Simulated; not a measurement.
# GdCu2Si2 (ThCr2Si2 type): how the settings move a calculation

Aim: see which settings change the result for GdCu2Si2 (ThCr2Si2 type), by how much, and at what cost.

Computed with an electronic-structure code (reference: DFT PBE+U, scalar-relativistic, plane waves, PAW, unless a step's input says otherwise).

2 further runs of the same task are left out: 2 set aside as unsound or not needed. Runs told in other sessions of the task aren't counted.

## 1. Starting point

It takes space group I4/mmm (No. 139, tetragonal). Conventional cell: a = 3.886 Å, b = 3.886 Å, c = 10.177 Å, α = 90.00°, β = 90.00°, γ = 90.00°. Gd (site symmetry 4/mmm) is surrounded by 8 Si at 3.03 Å and 8 Cu at 3.20 Å. Cu (site symmetry -4m2) is surrounded by 4 Si at 2.32 Å. Around Si (site symmetry 4mm) lie 4 Cu at 2.32 Å and 1 Si at 2.56 Å and 4 Gd at 3.03 Å.

As a file:

```
CELL_PARAMETERS angstrom
-1.94315 1.94315 5.08873
1.94315 -1.94315 5.08873
1.94315 1.94315 -5.08873
ATOMIC_POSITIONS crystal
Gd 0.00000 0.00000 0.00000
Cu 0.75000 0.25000 0.50000
Cu 0.25000 0.75000 0.50000
Si 0.37400 0.37400 0.00000
Si 0.62600 0.62600 0.00000
```

## 2. Reference

The input, input.yaml:

```yaml
crystal:
  lattice:
    - [-1.9431460155, 1.9431460155, 5.0887338721]
    - [1.9431460155, -1.9431460155, 5.0887338721]
    - [1.9431460155, 1.9431460155, -5.0887338721]
  atoms:
    - { symbol: Gd, position: [0.0, 0.0, 0.0], spin: 7.79 }
    - { symbol: Cu, position: [0.75, 0.25, 0.5] }
    - { symbol: Cu, position: [0.25, 0.75, 0.5] }
    - { symbol: Si, position: [0.374, 0.374, 0.0] }
    - { symbol: Si, position: [0.626, 0.626, 0.0] }
basis:
  ecutwfc: 420
  ecutrho_ratio: 4
kpoints:
  mp_grid: { grid: [8, 8, 8] }
hamiltonian:
  xc: pbe
  hubbard: { sites: [{ species: Gd, l: f, u_eff: 6.0 }] }
scf:
  occupations: { method: gaussian, width: 0.05 }
  lower_state_search: "off"
output:
  forces: true
  stress: true
  eigenvalues: true
  populations: true
magnetization:
  spin_polarized: true
relax:
  f_tol: 0.015
  max_steps: 40
  cell: { stress_tol: 0.15, fix: [volume] }
checkpoint:
  read: start.run
  write: ck
  compress: false
  write_wavefunctions: false
  write_every: 100000
```

Run with:

```sh
$ dft run input.yaml --threads 8 --pin off --max-ram 12288MiB --backend cpu --events-out ev --progress --plain --runs-dir out
```

From the output:

```text
[...]
Basis set: ecut = 420 eV, 1517 PW (Γ), FFT grids on a1+a3, a2+a3, a3, exchange–correlation on 54×54×80 points (8 copies of the dense FFT grid, shifted against one another)
[...]
Magnetic group: BNS 139.531 (UNI 1191), of the structure as read, at distance tolerance 4.3e-5 Å
k-points: 59 of 512
[...]
SCF iter   1: F=—  HF=-23856.749545 eV  |F-HF|=—  |Δ(HF+E_count)|=         —  Δρ=2.76e-6 (↑2.60e-6 ↓2.76e-6)  dr2=1.32e-8  dr2_m=2.38e-9  M=7.148 μB ∫|m|=7.290 μB  β_m=0.30  ethr=3.17e-7  ⟨swp⟩=3.0  Hψ=33915  notcnv=0
[...]
preconditioner: auto → Kerker (q_TF=auto, 2.646 Å⁻¹)  [metal: Δε(μ)=0.017 eV  Ē_g=10.872 eV  σ=0.050 eV  W_gap=0.19  n_scr=32 (ndim 8)  ℏωp=28.7 eV  f_vac=0.000  D(μ)=1.82/eV (n_scr^D=10)]
[...]
SCF iter   2: F=—  HF=-23856.749546 eV  |F-HF|=—  |Δ(HF+E_count)|=   4.12e-7  Δρ=2.48e-6 (↑2.33e-6 ↓2.48e-6)  dr2=1.12e-8  dr2_m=1.45e-9  M=7.148 μB ∫|m|=7.290 μB  β_m=0.65  ethr=2.06e-11  ⟨swp⟩=7.7  Hψ=22884  notcnv=0
[...]
relax step   1: F+E_penalty+E_count = -23856.74954590 eV  Δ(F+E_penalty+E_count) = +0.000e0 eV  max|allowed force component| = 1.559e0 eV/Å  Δτ_max = 0.0000 Å  P = +6.711 GPa  Ω = 76.857 Å³  fix = [volume]  reactions: volume +6.711 GPa  (3 SCF iters, dr2 thres
[...]
relax step   2: F+E_penalty+E_count = -23856.94340284 eV  Δ(F+E_penalty+E_count) = -1.939e-1 eV  max|allowed force component| = 5.416e-1 eV/Å  Δτ_max = 0.0464 Å  P = +5.788 GPa  Ω = 76.857 Å³  energy of the carried Pulay correction = +7.816e-17 eV  fix = [volu
Basis set: ecut = 420 eV, 1509 PW (Γ), FFT grids on a1+a3, a2+a3, a3, exchange–correlation on 54×54×80 points (8 copies of the dense FFT grid, shifted against one another)
[...]
relax step   3: F+E_penalty+E_count = -23856.95690867 eV  Δ(F+E_penalty+E_count) = -1.351e-2 eV  max|allowed force component| = 6.398e-2 eV/Å  Δτ_max = 0.0280 Å  P = +5.649 GPa  Ω = 76.857 Å³  energy of the carried Pulay correction = +1.856e-16 eV  fix = [volu
[...]
relax step   4: F+E_penalty+E_count = -23856.95846112 eV  Δ(F+E_penalty+E_count) = -1.552e-3 eV  max|allowed force component| = 1.260e-2 eV/Å  Δτ_max = 0.0009 Å  P = +5.607 GPa  Ω = 76.857 Å³  energy of the carried Pulay correction = +6.839e-17 eV  fix = [volu
[...]
SCF iter   6: F=—  HF=-23856.958534 eV  |F-HF|=—  |Δ(HF+E_count)|=  8.66e-10  Δρ=1.30e-6 (↑1.30e-6 ↓1.25e-6)  dr2=3.16e-9  dr2_m=3.51e-12  M=7.155 μB ∫|m|=7.264 μB  β_m=0.81  ethr=9.32e-12  ⟨swp⟩=2.0  Hψ=6929  notcnv=0
SCF iter   7: F=-23856.958534 eV  HF=-23856.958534 eV  |F-HF|=7.64e-11  |Δ(HF+E_count)|=   1.68e-9  Δρ=2.85e-7 (↑2.81e-7 ↓2.85e-7)  dr2=2.28e-10  dr2_m=9.44e-14  M=7.155 μB ∫|m|=7.264 μB  ethr=1.00e-12  ⟨swp⟩=3.1  Hψ=19537  notcnv=0
[...]
relax step   5: F+E_penalty+E_count = -23856.95853443 eV  Δ(F+E_penalty+E_count) = -7.332e-5 eV  max|allowed force component| = 1.223e-2 eV/Å  Δτ_max = 0.0000 Å  P = +5.612 GPa  Ω = 76.857 Å³  fix = [volume]  reactions: volume +5.612 GPa  stress off target by 
[...]
SCF converged after 7 iterations
Magnetization: 7.1552 μB (35.5776 up, 28.4224 down)
[...]
Free energy (F): -23856.958534 eV
[...]
E sigma→0 (E₀):  -23856.957596 eV
[...]
Fermi energy:    14.602121 eV
[...]
  P = ⅓ Tr σ = 5.6122 GPa (56.122 kbar)
[...]
--- Relaxed structure (4 steps of the walk, 4 accepted, 1 SCFs on fresh bases) ---
[...]
```

Wall time 18 s (8 threads of Arm Neoverse V2, shared host); peak memory 0.87 GiB.

## 3. Changing settings: accuracy low, lower_state_search left out

The input, input.yaml:

```yaml
crystal:
  lattice:
    - [-1.975436521273, 1.975436521273, 4.923732548526]
    - [1.975436521273, -1.975436521273, 4.923732548526]
    - [1.975436521273, 1.975436521273, -4.923732548526]
  atoms:
    - { symbol: Gd, position: [3.387643169362e-19, 3.387643169362e-19, 1.251314381623e-34], spin: 7.0 }
    - { symbol: Cu, position: [0.75, 0.25, 0.5] }
    - { symbol: Cu, position: [0.25, 0.75, 0.5] }
    - { symbol: Si, position: [0.3813982670378, 0.3813982670378, -5.403495383765e-35] }
    - { symbol: Si, position: [0.6186017329622, 0.6186017329622, -8.462984096821e-35] }
basis:
  ecutwfc: 420
  ecutrho_ratio: 4
kpoints:
  mp_grid: { grid: [8, 8, 8] }
hamiltonian:
  xc: pbe
  hubbard: { sites: [{ species: Gd, l: f, u_eff: 6.0 }] }
scf:
  occupations: { method: gaussian, width: 0.05 }
output:
  forces: true
  stress: true
  write_density: true
  write_potential: true
  elf: true
  volumetric_format: npy
magnetization:
  spin_polarized: true
accuracy: low
```

Run with:

```sh
$ dft run input.yaml --threads 8 --pin off --max-ram 12288MiB --backend cpu --events-out ev --progress --plain --runs-dir out
```

The program printed:

```text
Warning: RAYON_NUM_THREADS=8 ignored (pool sized by the plan → 8); use --threads N
Gd: projections on atomic orbitals take those of the free atom [Kr 4d10] 4f7 5s2 5p6 5d1 6s2, of charge +0.00 (hamiltonian.pseudopotentials.projection_atoms); the dataset's partial waves leave at most 2.5e-4 of an orbital's norm unspanned inside its sphere
Cu: projections on atomic orbitals take those of the free atom [Ne] 3s2 3p6 3d10 4s1, of charge +0.00 (hamiltonian.pseudopotentials.projection_atoms); the dataset's partial waves leave at most 2.0e-6 of an orbital's norm unspanned inside its sphere
Si: projections on atomic orbitals take those of the free atom [Ne] 3s2 3p2, of charge +0.00 (hamiltonian.pseudopotentials.projection_atoms); the dataset's partial waves leave at most 6.1e-8 of an orbital's norm unspanned inside its sphere
Engine: dft, aarch64-unknown-linux-gnu
Pseudopotentials: kind: paw
Pseudopotential: Gd, paw, valence charge 18, recommended cutoff 420 eV (normal), Gd.paw
Pseudopotential: Cu, paw, valence charge 19, recommended cutoff 420 eV (normal), Cu.paw
Pseudopotential: Si, paw, valence charge 4, recommended cutoff 420 eV (normal), Si.paw
Functional definition: PBE
  parameter kappa = 0.804
  parameter beta = 0.06672455060314922
  exchange = pbe_x(kappa = kappa, mu = beta*pi^2/3)
  correlation = pbe_c(beta = beta)
Crystal: 5 atoms, lattice volume = 76.857 Å³
Basis set: ecut = 420 eV, 1517 PW (Γ), exchange–correlation on 80×80×80 points (8 copies of the dense FFT grid, shifted against one another)
Bands: 43, of which v1, the nominal top of the filled ones, is band 32 counted from 1 (31 counted from 0)
Symmetry: 16 space group operations
Space group: I4/mmm (ITA 139), of the structure as read, at distance tolerance 4.3e-5 Å
Magnetic group: BNS 139.531 (UNI 1191), of the structure as read, at distance tolerance 4.3e-5 Å
k-points: 59 of 512
Non-local potential: Gd, projectors of the file, l = 0: 3, l = 1: 2, l = 2: 2, l = 3: 3
Non-local potential: Cu, projectors of the file, l = 0: 3, l = 1: 2, l = 2: 3, l = 3: 1
Non-local potential: Si, projectors of the file, l = 0: 2, l = 1: 2, l = 2: 2
PAW form: soft (Blöchl's): semilocal exchange-correlation on the pseudo side does not see the compensation charge
PAW one-centre angular grid: Gd, 590 points (default); XC on 64 Gauss nodes
PAW one-centre angular grid: Cu, 590 points (default); XC on 64 Gauss nodes
PAW one-centre angular grid: Si, 110 points (default); XC on 64 Gauss nodes
Initial density: superposition of atomic densities (chi_scale 0.1, normalization cell, long waves kept (reshape's long-wave potential 0.00 eV rms))
Starting moments: Σ|m| = 7 μB on 1 of 5 sites
Initial wavefunctions: pseudopotential atomic-orbital guess
Functional: x = pbe(κ = 0.804, μ = 0.2195149727645171), c = pbe(β = 0.06672455060314922)
SCF iter   1: F=—  HF=-23875.717539 eV  |F-HF|=—  |Δ(HF+E_count)|=         —  Δρ=3.33e-1 (↑3.33e-1 ↓3.29e-1)  dr2=3.02e2  dr2_m=1.43e-1  M=7.139 μB ∫|m|=7.392 μB  β_m=0.30  ethr=3.10e-3  ⟨swp⟩=6.7  Hψ=19825  notcnv=0
Mixer restart at iter 1: flushing history
preconditioner: auto → Kerker (q_TF=auto, 2.646 Å⁻¹)  [metal: Δε(μ)=0.007 eV  Ē_g=9.267 eV  σ=0.050 eV  W_gap=0.08  n_scr=32 (ndim 8)  ℏωp=28.7 eV  f_vac=0.000  D(μ)=3.44/eV (n_scr^D=32)]
spin=Collinear: Kerker preconditioning applied to the charge; magnetization (m = ρ↑ − ρ↓) channel mixes plain (no charge-response kernel on spin).
SCF iter   2: F=—  HF=-23868.640827 eV  |F-HF|=—  |Δ(HF+E_count)|=    7.08e0  Δρ=1.42e-1 (↑1.40e-1 ↓1.42e-1)  dr2=2.86e1  dr2_m=2.09e-1  M=7.023 μB ∫|m|=7.167 μB  β_m=0.26  ethr=3.10e-3  ⟨swp⟩=3.9  Hψ=17308  notcnv=0  defer=308
SCF iter   3: F=—  HF=-23857.125160 eV  |F-HF|=—  |Δ(HF+E_count)|=    1.15e1  Δρ=4.82e-2 (↑4.23e-2 ↓4.82e-2)  dr2=2.32e0  dr2_m=1.67e-1  M=7.044 μB ∫|m|=7.194 μB  β_m=0.41  ethr=3.10e-3  ⟨swp⟩=3.2  Hψ=13385  notcnv=0  defer=302
SCF iter   4: F=—  HF=-23856.885232 eV  |F-HF|=—  |Δ(HF+E_count)|=   2.40e-1  Δρ=2.73e-2 (↑2.43e-2 ↓2.73e-2)  dr2=2.14e0  dr2_m=7.03e-2  M=7.063 μB ∫|m|=7.246 μB  β_m=0.70  ethr=3.10e-3  ⟨swp⟩=3.0  Hψ=11662  notcnv=0  defer=314
SCF iter   5: F=—  HF=-23857.127626 eV  |F-HF|=—  |Δ(HF+E_count)|=   2.42e-1  Δρ=2.48e-2 (↑2.48e-2 ↓2.27e-2)  dr2=1.14e0  dr2_m=3.31e-3  M=7.139 μB ∫|m|=7.245 μB  β_m=0.62  ethr=3.10e-3  ⟨swp⟩=2.2  Hψ=8692  notcnv=0  defer=297
SCF iter   6: F=—  HF=-23857.080991 eV  |F-HF|=—  |Δ(HF+E_count)|=   4.66e-2  Δρ=1.97e-2 (↑1.97e-2 ↓1.85e-2)  dr2=7.92e-1  dr2_m=7.90e-4  M=7.152 μB ∫|m|=7.250 μB  β_m=0.81  ethr=1.78e-3  ⟨swp⟩=1.6  Hψ=6643  notcnv=0  defer=298
SCF iter   7: F=—  HF=-23856.991385 eV  |F-HF|=—  |Δ(HF+E_count)|=   8.96e-2  Δρ=9.11e-3 (↑9.11e-3 ↓8.75e-3)  dr2=2.08e-1  dr2_m=5.02e-5  M=7.163 μB ∫|m|=7.256 μB  β_m=0.85  ethr=1.24e-3  ⟨swp⟩=2.0  Hψ=6014  notcnv=0  defer=305
SCF iter   8: F=—  HF=-23856.975308 eV  |F-HF|=—  |Δ(HF+E_count)|=   1.61e-2  Δρ=6.42e-3 (↑6.42e-3 ↓6.21e-3)  dr2=1.08e-1  dr2_m=3.04e-5  M=7.163 μB ∫|m|=7.260 μB  β_m=0.75  ethr=3.25e-4  ⟨swp⟩=2.4  Hψ=6976  notcnv=0  defer=305
SCF iter   9: F=—  HF=-23856.962243 eV  |F-HF|=—  |Δ(HF+E_count)|=   1.31e-2  Δρ=2.80e-3 (↑2.80e-3 ↓2.79e-3)  dr2=2.47e-2  dr2_m=1.50e-5  M=7.161 μB ∫|m|=7.261 μB  β_m=0.67  ethr=1.69e-4  ⟨swp⟩=2.0  Hψ=5995  notcnv=0  defer=307
SCF iter  10: F=—  HF=-23856.958511 eV  |F-HF|=—  |Δ(HF+E_count)|=   3.73e-3  Δρ=2.21e-4 (↑1.98e-4 ↓2.21e-4)  dr2=1.46e-4  dr2_m=3.02e-7  M=7.156 μB ∫|m|=7.263 μB  β_m=0.83  ethr=3.86e-5  ⟨swp⟩=2.1  Hψ=7079  notcnv=0  defer=307
SCF iter  11: F=—  HF=-23856.958533 eV  |F-HF|=—  |Δ(HF+E_count)|=   2.14e-5  Δρ=5.25e-5 (↑4.25e-5 ↓5.25e-5)  dr2=6.92e-6  dr2_m=3.75e-8  M=7.155 μB ∫|m|=7.264 μB  β_m=0.92  ethr=2.28e-7  ⟨swp⟩=2.1  Hψ=7765  notcnv=0  defer=303
SCF iter  12: F=—  HF=-23856.958534 eV  |F-HF|=—  |Δ(HF+E_count)|=   1.56e-6  Δρ=1.92e-5 (↑1.76e-5 ↓1.92e-5)  dr2=6.97e-7  dr2_m=1.87e-9  M=7.155 μB ∫|m|=7.264 μB  β_m=0.96  ethr=1.08e-8  ⟨swp⟩=2.0  Hψ=7868  notcnv=0  defer=303
SCF iter  13: F=-23856.958534 eV  HF=-23856.958534 eV  |F-HF|=1.52e-9  |Δ(HF+E_count)|=   1.09e-8  Δρ=2.48e-6 (↑2.48e-6 ↓2.32e-6)  dr2=1.50e-8  dr2_m=6.99e-11  M=7.155 μB ∫|m|=7.264 μB  ethr=1.56e-10  ⟨swp⟩=14.1  Hψ=40037  notcnv=0
SCF 1 converged in 13 iterations: F = -23856.958534 eV  dr2 = 1.50e-8
SCF converged after 13 iterations
Magnetization: 7.1552 μB (35.5776 up, 28.4224 down)
Absolute magnetization: 7.2716 μB (∫|ρ↑−ρ↓|, with the PAW one-centre terms)
Spin contamination: 0.0167 ħ² per cell (⟨S²⟩ above its minimum at these occupations)
Per-site moments (μB) at R_I (Å): [(7.071322578157313, 1.2490477546267715), (-0.0014499562719923196, 0.9741141674253372), (-0.0014499562719924547, 0.9741141674253372), (-0.015378863222995504, 0.9635393012809956), (-0.015378863222995526, 0.9635393012809956)]
Free energy (F): -23856.958534 eV
Harris-Foulkes:  -23856.958534 eV  (|F-HF|=1.52e-9)
Internal energy: -23856.956658 eV  (E = F + TS)
E sigma→0 (E₀):  -23856.957596 eV
Entropy (-TS):   -0.001877 eV (-0.375 meV/atom)
Fermi energy:    14.602135 eV
--- Per-component energies (eV) ---
  E_band       = -777.592297
  E_kinetic    = 1093.147898
  E_local      = -12370.018487  (includes V_loc(G=0)·N_el)
  E_nonlocal   = 1106.313028
  E_hartree    = 5498.277770
  E_xc         = -529.989063
  E_vxc        = -587.263001  (∫ρ·V_xc dr)
  E_hubbard    = 0.086182  (on-site DFT+U / exact-exchange correction)
  E_vhub       = -20.881857  (the Hubbard potential's part of the band-sum identity)
  E_paw        = -10790.719505  (= ΣΔE_a)
  E_vpaw       = -995.453764  (= ΣTr[D̂ρ^β])
  E_aug_tail   = 0.000642  (compensation charges beyond the density's cutoff)
  E_ewald      = -7864.055122
  E_smearing   = -0.001877  (= −TS)
  E_closure    = -0.000000  (closes the sum)
  Σ components = -23856.958534   (vs F -23856.958534, Δ=0.00e0)
--- Forces (eV/Å), atoms counted from 1 ---
  atom   1  Gd     0.00000000     0.00000000     0.00000000
  atom   2  Cu    -0.00000000     0.00000000     0.00000000
  atom   3  Cu     0.00000000    -0.00000000     0.00000000
  atom   4  Si     0.00000000     0.00000000     0.01220145
  atom   5  Si     0.00000000     0.00000000    -0.01220145
  max |Σ_I F_I| component: 1.01e-16 eV/Å
--- Stress (GPa, compression-positive) ---
        5.577651       0.000000      -0.000000
        0.000000       5.577651       0.000000
        0.000000      -0.000000       5.681358
  P = ⅓ Tr σ = 5.6122 GPa (56.122 kbar)
--- Band table (eV; the first three rows and the last of 118) ---
  k-point 0 ↑: bands = ["-98.9247", "-98.9223", "-56.2987", "-56.2955", "-56.2848", "-56.2848", "-56.2671", "-56.2671", "-30.4441", "-7.9017", "-7.7933", "-7.7933", "3.1695", "6.6514", "6.7947", "6.8118", "6.8118", "6.8347", "6.8347", "6.8365", "7.6965", "8.1570", "10.0637", "10.0637", "10.1363", "10.9168", "10.9753", "10.9753", "11.1227", "11.3260", "11.4044", "11.8455", "12.5745", "12.5745", "13.3528", "15.4684", "15.4684", "16.9521", "17.1106", "18.3853", "18.6278", "18.9045", "19.8004"]
  k-point 1 ↑: bands = ["-98.9245", "-98.9225", "-56.2985", "-56.2957", "-56.2851", "-56.2820", "-56.2700", "-56.2669", "-30.4421", "-7.8952", "-7.8248", "-7.8171", "3.4750", "6.6702", "6.8009", "6.8012", "6.8161", "6.8297", "6.8298", "6.8331", "7.6159", "8.4134", "9.8039", "10.1346", "10.2513", "10.5927", "10.7581", "11.0659", "11.3194", "11.3224", "11.3468", "11.3651", "12.5044", "12.6980", "13.0489", "13.9911", "16.2670", "17.6466", "17.7065", "18.2938", "18.5719", "19.8556", "20.4709"]
  k-point 2 ↑: bands = ["-98.9241", "-98.9229", "-56.2979", "-56.2963", "-56.2857", "-56.2768", "-56.2752", "-56.2664", "-30.4373", "-7.8902", "-7.8803", "-7.8741", "4.2248", "6.6814", "6.7907", "6.8164", "6.8191", "6.8203", "6.8285", "6.8334", "7.5408", "8.6430", "9.6558", "9.7539", "10.3427", "10.4183", "10.4916", "10.9458", "11.1307", "11.1497", "11.1672", "11.4901", "12.4364", "12.6321", "12.6480", "13.1453", "17.6344", "17.8318", "18.0534", "18.2452", "18.4169", "19.4326", "19.5057"]
  k-point 58 ↓: bands = ["-98.9232", "-98.9208", "-56.2947", "-56.2915", "-56.2850", "-56.2850", "-56.2672", "-56.2672", "-27.3381", "-5.7014", "-5.5295", "-5.5295", "4.5830", "4.8591", "9.2449", "9.9808", "9.9808", "10.1608", "10.4692", "10.7504", "10.8666", "10.8666", "11.4032", "11.8511", "12.9047", "12.9047", "13.9056", "14.0753", "16.7227", "16.7227", "17.0298", "17.1203", "17.6243", "17.6574", "17.6782", "17.6782", "18.0504", "18.2351", "18.2351", "18.6796", "19.2426", "19.6709", "19.6709"]
Occupation matrices written to <dir>
```

It took 7 s on 8 threads of Arm Neoverse V2, shared host; peak memory 0.87 GiB.

The changed input (accuracy level and search for lower states) leaves the energy the same to the digits printed.

(Part 1 of 2 ends here.)
